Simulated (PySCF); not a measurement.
# SnP⁺ (triplet): changing the method, part 3 of 3

PySCF 2.14.0; each run moves one setting of the base script, with the edits that it forces.

## (5) Pbe0 (ROKS)

Run 3 changes functional: none (Hartree–Fock) → pbe0; SCF type: ROHF → ROKS; step after the SCF: nevpt2 → analyze.

File input.py:

```python
from pyscf import gto, dft

mol = gto.M(
    atom='Sn 0 0 0; P 0 0 2.892',
    basis='x2c-svpall',
    charge=1,
    spin=2,
    verbose=4,
)
mf = dft.ROKS(mol, xc='pbe0')
mf = mf.sfx2c1e()
mf.kernel()
mf.analyze()
print('orbital energies (hartree):', mf.mo_energy[..., max(0, mol.nelec[1]-3):mol.nelec[0]+3].round(4))
```

On the command line:

```sh
$ python input.py
```

Standard output:

```text
[... 37 set-up lines left out, the same as in an earlier log ...]
XC functionals = pbe0
    C. Adamo and V. Barone.,  J. Chem. Phys. 110, 6158 (1999)
    M. Ernzerhof and G. E. Scuseria.,  J. Chem. Phys. 110, 5029 (1999)
[... 15 set-up lines left out, the same as in an earlier log ...]
init E= -6517.18437104725
  HOMO = -0.210291204457499  LUMO = -0.125890352474859  gap/eV = 2.29666
cycle= 1 E= -6517.18554596335  delta_E= -0.00117  |g|= 0.172  |ddm|= 1.19
  HOMO = -0.384418628253444  LUMO = -0.340689207795109  gap/eV = 1.18994
cycle= 2 E= -6516.92344463402  delta_E= 0.262  |g|= 0.594  |ddm|= 1.17
  HOMO = -0.408357381824888  LUMO = -0.327877100092026  gap/eV = 2.18998
cycle= 3 E= -6517.19880248106  delta_E= -0.275  |g|= 0.116  |ddm|=    1
  HOMO = -0.382348100736279  LUMO = -0.31921805088054  gap/eV = 1.71786
cycle= 4 E= -6517.20720705565  delta_E= -0.0084  |g|= 0.0183  |ddm|= 0.152
  HOMO = -0.382414280332369  LUMO = -0.315381017012672  gap/eV = 1.82407
cycle= 5 E= -6517.20723359842  delta_E= -2.65e-05  |g|= 0.0231  |ddm|= 0.0792
  HOMO = -0.377283388013227  LUMO = -0.318864411326308  gap/eV = 1.58966
cycle= 6 E= -6517.20750452438  delta_E= -0.000271  |g|= 0.0126  |ddm|= 0.0629
  HOMO = -0.378951374001665  LUMO = -0.31778403318857  gap/eV = 1.66445
cycle= 7 E= -6517.20766640391  delta_E= -0.000162  |g|= 0.00104  |ddm|= 0.0255
  HOMO = -0.379117149565242  LUMO = -0.317716695830543  gap/eV = 1.67079
cycle= 8 E= -6517.20766766183  delta_E= -1.26e-06  |g|= 6.32e-05  |ddm|= 0.00273
  HOMO = -0.379099711891888  LUMO = -0.317720885877946  gap/eV = 1.67020
cycle= 9 E= -6517.20766766364  delta_E= -1.81e-09  |g|= 3.92e-05  |ddm|= 0.000101
  HOMO = -0.379104995413119  LUMO = -0.317715184435984  gap/eV = 1.67050
cycle= 10 E= -6517.20766766516  delta_E= -1.52e-09  |g|= 2.29e-06  |ddm|= 8.58e-05
  HOMO = -0.379105053440327  LUMO = -0.317715307681385  gap/eV = 1.67050
cycle= 11 E= -6517.20766766516  delta_E= -1.82e-12  |g|= 5.42e-07  |ddm|= 3.18e-06
  HOMO = -0.379104773738826  LUMO = -0.317715447888205  gap/eV = 1.67049
Extra cycle  E= -6517.20766766515  delta_E= 3.64e-12  |g|= 1.99e-06  |ddm|= 4.56e-06
converged SCF energy = -6517.20766766515
**** SCF Summaries ****
Total Energy =                       -6517.207667665154986
Nuclear Repulsion Energy =             137.234753869294622
One-electron Energy =                -9220.338847878620072
Two-electron Energy =                 2565.896426344170777
Two-electron Coulomb Energy =         2755.103036111257097
DFT Exchange-Correlation Energy =     -189.206609767086320
HOMO-LUMO gap [eV] =                     1.670488643228812
**** MO energy ****
                Roothaan           | alpha              | beta
MO #1   energy= -1068.02563553387  | -1068.02571645895  | -1068.0255546088   occ= 2
MO #2   energy= -162.320223396688  | -162.320282873341  | -162.320163920036  occ= 2
MO #3   energy= -145.814023160925  | -145.814139124474  | -145.813907197377  occ= 2
MO #4   energy= -145.814023160923  | -145.814139124472  | -145.813907197375  occ= 2
MO #5   energy= -145.812670325817  | -145.812715029868  | -145.812625621766  occ= 2
MO #6   energy= -77.629711902042   | -77.6333128246426  | -77.6261109794414  occ= 2
MO #7   energy= -31.9304451569177  | -31.9305426112738  | -31.9303477025613  occ= 2
MO #8   energy= -26.4835996055304  | -26.4837546729176  | -26.4834445381431  occ= 2
MO #9   energy= -26.4835996055095  | -26.4837546728967  | -26.4834445381222  occ= 2
MO #10  energy= -26.4790913803171  | -26.4791466568423  | -26.479036103792   occ= 2
MO #11  energy= -18.0506682601475  | -18.0507886440236  | -18.0505478762714  occ= 2
MO #12  energy= -18.0506682472657  | -18.0507886311495  | -18.0505478633819  occ= 2
MO #13  energy= -18.0474372088995  | -18.0475283209097  | -18.0473460968894  occ= 2
MO #14  energy= -18.047437208897   | -18.0475283209072  | -18.0473460968868  occ= 2
MO #15  energy= -18.046401299226   | -18.0464618534313  | -18.0463407450208  occ= 2
MO #16  energy= -6.87069988330521  | -6.87455433780861  | -6.86684542880177  occ= 2
MO #17  energy= -5.44965987872736  | -5.44998344259782  | -5.4493363148569   occ= 2
MO #18  energy= -4.97454140474474  | -4.9823467699462   | -4.96673603954627  occ= 2
MO #19  energy= -4.97454140473429  | -4.98234676993564  | -4.96673603953592  occ= 2
MO #20  energy= -4.97204039737297  | -4.97405091884793  | -4.97002987589783  occ= 2
MO #21  energy= -3.78053544692421  | -3.78097076494568  | -3.7801001289028   occ= 2
MO #22  energy= -3.78053544690421  | -3.78097076492573  | -3.7801001288828   occ= 2
MO #23  energy= -3.76767039637318  | -3.76784488943528  | -3.76749590331111  occ= 2
MO #24  energy= -1.33216919954928  | -1.33282683478517  | -1.33151156431339  occ= 2
MO #25  energy= -1.33216432068794  | -1.33282195338147  | -1.33150668799444  occ= 2
MO #26  energy= -1.32049367140064  | -1.32097131610449  | -1.32001602667214  occ= 2
MO #27  energy= -1.32049367139342  | -1.3209713160973   | -1.32001602666492  occ= 2
MO #28  energy= -1.31701156021661  | -1.31733502643542  | -1.31668809399778  occ= 2
MO #29  energy= -0.761139004899928 | -0.795909937531078 | -0.726368072268777 occ= 2
MO #30  energy= -0.663589787934646 | -0.673941617259575 | -0.653237958609728 occ= 2
MO #31  energy= -0.443177522611992 | -0.453071370508352 | -0.433283674715647 occ= 2
MO #32  energy= -0.379104773743441 | -0.451071660873999 | -0.307138057761068 occ= 1
MO #33  energy= -0.379104773738826 | -0.451071660872044 | -0.307138057753818 occ= 1
MO #34  energy= -0.317715447888205 | -0.329341710419628 | -0.306089018756425 occ= 0
MO #35  energy= -0.317715447867766 | -0.32934171039737  | -0.306089018737813 occ= 0
MO #36  energy= -0.238986536158421 | -0.247273816681624 | -0.230699255635281 occ= 0
MO #37  energy= -0.061458609270358 | -0.0657038567428456 | -0.0572133617978988 occ= 0
MO #38  energy= 0.0659455165479043 | 0.0589897849848091 | 0.0729012487272135 occ= 0
MO #39  energy= 0.0659455165537309 | 0.0589897849910418 | 0.0729012487326215 occ= 0
MO #40  energy= 0.0726207945932789 | 0.0679285136819579 | 0.0773130755045851 occ= 0
MO #41  energy= 0.0726214452134515 | 0.0679291105658537 | 0.0773137798610227 occ= 0
MO #42  energy= 0.0829219745904571 | 0.0780559927037904 | 0.0877879564771336 occ= 0
MO #43  energy= 0.120829865272579  | 0.116791921214342  | 0.124867809412514  occ= 0
MO #44  energy= 0.120829865283161  | 0.116791921225798  | 0.124867809422317  occ= 0
MO #45  energy= 0.12974782128949   | 0.116027187918926  | 0.143468454659649  occ= 0
MO #46  energy= 0.236866093823379  | 0.226416588338202  | 0.247315599308575  occ= 0
MO #47  energy= 0.386461222870129  | 0.337866027523652  | 0.435056418216604  occ= 0
MO #48  energy= 0.386462443000949  | 0.337867775565164  | 0.435057110436736  occ= 0
MO #49  energy= 0.386782951674932  | 0.358715594383499  | 0.414850311456872  occ= 0
MO #50  energy= 0.386782951686175  | 0.358715594394331  | 0.414850311468578  occ= 0
MO #51  energy= 0.41196979894845   | 0.400114475341952  | 0.42382512255491   occ= 0
MO #52  energy= 0.454332622157093  | 0.431224281854095  | 0.477440963797899  occ= 0
MO #53  energy= 0.454332622164376  | 0.431224281862146  | 0.477440963804337  occ= 0
MO #54  energy= 0.662346057403644  | 0.648387805727966  | 0.676304309079211  occ= 0
 ** Mulliken pop on meta-lowdin orthogonal AOs  **
 ** Mulliken pop  **
pop of  0 Sn 1s           2.00000
pop of  0 Sn 2s           2.00000
pop of  0 Sn 3s           2.00000
pop of  0 Sn 4s           2.00000
pop of  0 Sn 5s           1.95116
pop of  0 Sn 6s           0.01424
pop of  0 Sn 2px          2.00000
pop of  0 Sn 2py          2.00000
pop of  0 Sn 2pz          2.00000
pop of  0 Sn 3px          2.00000
pop of  0 Sn 3py          2.00000
pop of  0 Sn 3pz          1.99999
pop of  0 Sn 4px          1.99999
pop of  0 Sn 4py          1.99999
pop of  0 Sn 4pz          1.99998
pop of  0 Sn 5px          0.12531
pop of  0 Sn 5py          0.12531
pop of  0 Sn 5pz          0.90550
pop of  0 Sn 6px          0.00063
pop of  0 Sn 6py          0.00063
pop of  0 Sn 6pz          0.01402
pop of  0 Sn 3dxy         2.00000
pop of  0 Sn 3dyz         2.00000
pop of  0 Sn 3dz^2        1.99999
pop of  0 Sn 3dxz         2.00000
pop of  0 Sn 3dx2-y2      2.00000
pop of  0 Sn 4dxy         1.99995
pop of  0 Sn 4dyz         1.99993
pop of  0 Sn 4dz^2        1.99980
pop of  0 Sn 4dxz         1.99993
pop of  0 Sn 4dx2-y2      1.99995
pop of  0 Sn 5dxy         0.00005
pop of  0 Sn 5dyz         0.00245
pop of  0 Sn 5dz^2        0.00629
pop of  0 Sn 5dxz         0.00245
pop of  0 Sn 5dx2-y2      0.00005
pop of  1 P 1s            1.99999
pop of  1 P 2s            1.99909
pop of  1 P 3s            1.95662
pop of  1 P 4s            0.00271
pop of  1 P 2px           1.99985
pop of  1 P 2py           1.99985
pop of  1 P 2pz           1.99989
pop of  1 P 3px           0.87071
pop of  1 P 3py           0.87071
pop of  1 P 3pz           1.14525
pop of  1 P 4px           0.00006
pop of  1 P 4py           0.00006
pop of  1 P 4pz           0.00099
pop of  1 P 3dxy          0.00000
pop of  1 P 3dyz          0.00109
pop of  1 P 3dz^2         0.00448
pop of  1 P 3dxz          0.00109
pop of  1 P 3dx2-y2       0.00000
 ** Mulliken atomic charges  **
charge of    0Sn =      0.85244
charge of    1P =      0.14756
Dipole moment(X, Y, Z, Debye):  0.00000, -0.00000,  1.94368
orbital energies (hartree): [-0.7611 -0.6636 -0.4432 -0.3791 -0.3791 -0.3177 -0.3177 -0.239 ]
```

Run time: 4.3 s. Hardware: 1 thread, shared host.

Outcome: E(SCF) = -6517.207668 Eh, 11 cycles.

## (6) Population analysis

Run 4 changes step after the SCF: nevpt2 → analyze.

File input.py:

```python
from pyscf import gto, scf

mol = gto.M(
    atom='Sn 0 0 0; P 0 0 2.892',
    basis='x2c-svpall',
    charge=1,
    spin=2,
    verbose=4,
)
mf = scf.ROHF(mol)
mf = mf.sfx2c1e()
mf.kernel()
mf.analyze()
print('orbital energies (hartree):', mf.mo_energy[..., max(0, mol.nelec[1]-3):mol.nelec[0]+3].round(4))
```

On the command line:

```sh
$ python input.py
```

Standard output:

```text
[... 40 set-up lines left out, the same as in an earlier log ...]
init E= -6514.07707943636
  HOMO = -0.179569355338085  LUMO = -0.0570845726823924  gap/eV = 3.33298
cycle= 1 E= -6514.33558487019  delta_E= -0.259  |g|= 0.19  |ddm|= 1.15
  HOMO = -0.348315885743047  LUMO = -0.240480214208161  gap/eV = 2.93436
cycle= 2 E= -6514.36327875241  delta_E= -0.0277  |g|= 0.0631  |ddm|= 0.575
  HOMO = -0.343400218175658  LUMO = -0.211289782840703  gap/eV = 3.59491
cycle= 3 E= -6514.36810992291  delta_E= -0.00483  |g|= 0.0445  |ddm|= 0.173
  HOMO = -0.328618553895596  LUMO = -0.216473250674516  gap/eV = 3.05163
cycle= 4 E= -6514.37013338823  delta_E= -0.00202  |g|= 0.0172  |ddm|= 0.092
  HOMO = -0.336607296601573  LUMO = -0.213562168986393  gap/eV = 3.34823
cycle= 5 E= -6514.37092156401  delta_E= -0.000788  |g|= 0.0103  |ddm|= 0.0814
  HOMO = -0.33564507272901  LUMO = -0.214401387604122  gap/eV = 3.29921
cycle= 6 E= -6514.37106081982  delta_E= -0.000139  |g|= 0.0028  |ddm|= 0.0371
  HOMO = -0.336376963345021  LUMO = -0.213626050911101  gap/eV = 3.34022
cycle= 7 E= -6514.3710758728  delta_E= -1.51e-05  |g|= 0.000999  |ddm|= 0.0122
  HOMO = -0.336279848071563  LUMO = -0.213728903659438  gap/eV = 3.33478
cycle= 8 E= -6514.37107720322  delta_E= -1.33e-06  |g|= 0.000108  |ddm|= 0.00271
  HOMO = -0.336288725991276  LUMO = -0.213733570501916  gap/eV = 3.33490
cycle= 9 E= -6514.37107721888  delta_E= -1.57e-08  |g|= 9.34e-06  |ddm|= 0.000324
  HOMO = -0.336285698614887  LUMO = -0.21373272266441  gap/eV = 3.33484
cycle= 10 E= -6514.37107721895  delta_E= -6.55e-11  |g|= 2.46e-06  |ddm|= 3.33e-05
  HOMO = -0.336284432451654  LUMO = -0.21373360452854  gap/eV = 3.33478
Extra cycle  E= -6514.37107721895  delta_E= -1.82e-12  |g|= 1.82e-06  |ddm|= 1.06e-05
converged SCF energy = -6514.37107721895
**** SCF Summaries ****
Total Energy =                       -6514.371077218950632
Nuclear Repulsion Energy =             137.234753869294622
One-electron Energy =                -9219.753245319572670
Two-electron Energy =                 2568.147414231326820
Two-electron Coulomb Energy =         2754.570911174595039
DFT Exchange-Correlation Energy =     -186.423496943268219
HOMO-LUMO gap [eV] =                     3.334777885686466
**** MO energy ****
                Roothaan           | alpha              | beta
MO #1   energy= -1078.68053891165  | -1078.6805697194   | -1078.68050810391  occ= 2
MO #2   energy= -166.466089940914  | -166.466123267326  | -166.466056614503  occ= 2
MO #3   energy= -149.336601436542  | -149.336660322972  | -149.336542550113  occ= 2
MO #4   energy= -149.33660143654   | -149.33666032297   | -149.336542550111  occ= 2
MO #5   energy= -149.335831245181  | -149.335860460201  | -149.335802030161  occ= 2
MO #6   energy= -80.3424357111253  | -80.3484100981094  | -80.3364613241409  occ= 2
MO #7   energy= -33.8207324144895  | -33.8207812385161  | -33.820683590463   occ= 2
MO #8   energy= -28.0640838092513  | -28.0641679704772  | -28.0639996480253  occ= 2
MO #9   energy= -28.0640838092305  | -28.0641679704564  | -28.0639996480045  occ= 2
MO #10  energy= -28.060071577163   | -28.060100277837   | -28.0600428764889  occ= 2
MO #11  energy= -19.1751122116169  | -19.1751589992494  | -19.1750654239843  occ= 2
MO #12  energy= -19.1751122116091  | -19.1751589992417  | -19.1750654239765  occ= 2
MO #13  energy= -19.1712836505713  | -19.171344136467   | -19.1712231646756  occ= 2
MO #14  energy= -19.171283650569   | -19.1713441364646  | -19.1712231646733  occ= 2
MO #15  energy= -19.1700517561236  | -19.170075673522   | -19.1700278387252  occ= 2
MO #16  energy= -7.73006926545299  | -7.7366293736616   | -7.72350915724435  occ= 2
MO #17  energy= -6.17355989273679  | -6.17375765687022  | -6.17336212860339  occ= 2
MO #18  energy= -5.58696371445516  | -5.6032384164574   | -5.57068901242217  occ= 2
MO #19  energy= -5.58696371444485  | -5.60323841644733  | -5.57068901241162  occ= 2
MO #20  energy= -5.58678422434057  | -5.58978517389971  | -5.5837832747814   occ= 2
MO #21  energy= -4.34365984943648  | -4.34392382249798  | -4.34339587637522  occ= 2
MO #22  energy= -4.34365984941677  | -4.34392382247826  | -4.3433958763555   occ= 2
MO #23  energy= -4.33273677125954  | -4.33286811731641  | -4.33260542520269  occ= 2
MO #24  energy= -1.60238371862481  | -1.60261115245776  | -1.60215628479183  occ= 2
MO #25  energy= -1.6023837186177   | -1.60261115245062  | -1.60215628478469  occ= 2
MO #26  energy= -1.58899044671346  | -1.5892942775735   | -1.58868661578692  occ= 2
MO #27  energy= -1.58899044670615  | -1.58929427756616  | -1.58868661577972  occ= 2
MO #28  energy= -1.58575654789448  | -1.58589904615647  | -1.58561404963251  occ= 2
MO #29  energy= -0.902450855333631 | -0.97947410060222  | -0.825427610065003 occ= 2
MO #30  energy= -0.753433138518607 | -0.767260703262152 | -0.739605573775078 occ= 2
MO #31  energy= -0.500253227651052 | -0.514941729211803 | -0.485564726090229 occ= 2
MO #32  energy= -0.336284432455392 | -0.550280652273691 | -0.122288689408483 occ= 1
MO #33  energy= -0.336284432451654 | -0.550280652269796 | -0.122288689404901 occ= 1
MO #34  energy= -0.21373360452854  | -0.222517974196364 | -0.204948751573915 occ= 0
MO #35  energy= -0.213733604506908 | -0.222517974175153 | -0.204948751551872 occ= 0
MO #36  energy= -0.124846002905756 | -0.136542249427269 | -0.113149756384283 occ= 0
MO #37  energy= 0.0336663368100539 | 0.0312268044001604 | 0.0361058692199473 occ= 0
MO #38  energy= 0.20965228680787   | 0.207295091363033  | 0.212009482252805  occ= 0
MO #39  energy= 0.209652286817174  | 0.207295091372481  | 0.212009482261841  occ= 0
MO #40  energy= 0.210727578773824  | 0.202789249647514  | 0.218665902926343  occ= 0
MO #41  energy= 0.210727578778501  | 0.202789249653954  | 0.218665902929161  occ= 0
MO #42  energy= 0.220769003932798  | 0.214753551821248  | 0.226784456044416  occ= 0
MO #43  energy= 0.258083914280321  | 0.255972606941138  | 0.260195218959315  occ= 0
MO #44  energy= 0.258083914291975  | 0.255972606953584  | 0.260195218970082  occ= 0
MO #45  energy= 0.27855121790082   | 0.261725238477098  | 0.295377197324428  occ= 0
MO #46  energy= 0.394873220745202  | 0.383733196280152  | 0.406013245210231  occ= 0
MO #47  energy= 0.597527337702574  | 0.557338939877914  | 0.637715735084553  occ= 0
MO #48  energy= 0.597527337715606  | 0.557338939890793  | 0.637715735097744  occ= 0
MO #49  energy= 0.617300322657451  | 0.547948831745123  | 0.68665181356978   occ= 0
MO #50  energy= 0.617300322659822  | 0.547948831747749  | 0.686651813571888  occ= 0
MO #51  energy= 0.625932080017454  | 0.611059614214536  | 0.640804545820329  occ= 0
MO #52  energy= 0.672810682472519  | 0.639678446219188  | 0.7059429201901    occ= 0
MO #53  energy= 0.672810682482483  | 0.639678446228684  | 0.705942920200477  occ= 0
MO #54  energy= 0.883031756052414  | 0.867649172886893  | 0.898414339218068  occ= 0
 ** Mulliken pop on meta-lowdin orthogonal AOs  **
 ** Mulliken pop  **
pop of  0 Sn 1s           2.00000
pop of  0 Sn 2s           2.00000
pop of  0 Sn 3s           2.00000
pop of  0 Sn 4s           2.00000
pop of  0 Sn 5s           1.93239
pop of  0 Sn 6s           0.00687
pop of  0 Sn 2px          2.00000
pop of  0 Sn 2py          2.00000
pop of  0 Sn 2pz          2.00000
pop of  0 Sn 3px          2.00000
pop of  0 Sn 3py          2.00000
pop of  0 Sn 3pz          2.00000
pop of  0 Sn 4px          1.99999
pop of  0 Sn 4py          1.99999
pop of  0 Sn 4pz          1.99998
pop of  0 Sn 5px          0.04495
pop of  0 Sn 5py          0.04495
pop of  0 Sn 5pz          1.02119
pop of  0 Sn 6px          0.00001
pop of  0 Sn 6py          0.00001
pop of  0 Sn 6pz          0.00928
pop of  0 Sn 3dxy         2.00000
pop of  0 Sn 3dyz         2.00000
pop of  0 Sn 3dz^2        1.99999
pop of  0 Sn 3dxz         2.00000
pop of  0 Sn 3dx2-y2      2.00000
pop of  0 Sn 4dxy         1.99995
pop of  0 Sn 4dyz         1.99997
pop of  0 Sn 4dz^2        1.99976
pop of  0 Sn 4dxz         1.99997
pop of  0 Sn 4dx2-y2      1.99995
pop of  0 Sn 5dxy         0.00005
pop of  0 Sn 5dyz         0.00199
pop of  0 Sn 5dz^2        0.01178
pop of  0 Sn 5dxz         0.00199
pop of  0 Sn 5dx2-y2      0.00005
pop of  1 P 1s            2.00000
pop of  1 P 2s            1.99956
pop of  1 P 3s            1.94732
pop of  1 P 4s            0.00107
pop of  1 P 2px           1.99996
pop of  1 P 2py           1.99996
pop of  1 P 2pz           1.99998
pop of  1 P 3px           0.95188
pop of  1 P 3py           0.95188
pop of  1 P 3pz           1.06305
pop of  1 P 4px           0.00012
pop of  1 P 4py           0.00012
pop of  1 P 4pz           0.00044
pop of  1 P 3dxy          0.00000
pop of  1 P 3dyz          0.00114
pop of  1 P 3dz^2         0.00734
pop of  1 P 3dxz          0.00114
pop of  1 P 3dx2-y2       0.00000
 ** Mulliken atomic charges  **
charge of    0Sn =      0.92495
charge of    1P =      0.07505
Dipole moment(X, Y, Z, Debye):  0.00000, -0.00000,  1.42281
orbital energies (hartree): [-0.9025 -0.7534 -0.5003 -0.3363 -0.3363 -0.2137 -0.2137 -0.1248]
```

Wall time 1.2 s (1 thread, shared host).

Result: E(SCF) = -6514.371077 Eh (no change), 10 cycles.

## (7) All runs together

This closing draws on all 3 parts.

| run | E(SCF) (hartree) | from base (eV) | cycles | gap, α spin (eV) | after the SCF |
| --- | --- | --- | --- | --- | --- |
| base | -6514.371077 | 0 | 10 | n/a | NEVPT2 correlation -4.211 eV (from the SCF energy, the CASSCF gain included) |
| TDHF (UHF) | -6514.379165 | -0.2201 | 16 | 8.44 | lowest root found 0.15 eV |
| m062x (ROKS) | -6518.197957 | not comparable | 10 | n/a | n/a |
| pbe0 (ROKS) | -6517.207668 | not comparable | 11 | n/a | n/a |
| population analysis | -6514.371077 | 0.0000 | 10 | n/a | n/a |

Wall time on 1 thread, shared host, start-up included: base 1.6 s; TDHF (UHF) 14 s; m062x (ROKS) 6 s; pbe0 (ROKS) 4.3 s; population analysis 1.2 s.

What this shows: Total energies of different functionals can't be compared with each other; differences within one functional can. The dearest run is “TDHF (UHF)”, at 14 s against 1.6 s.
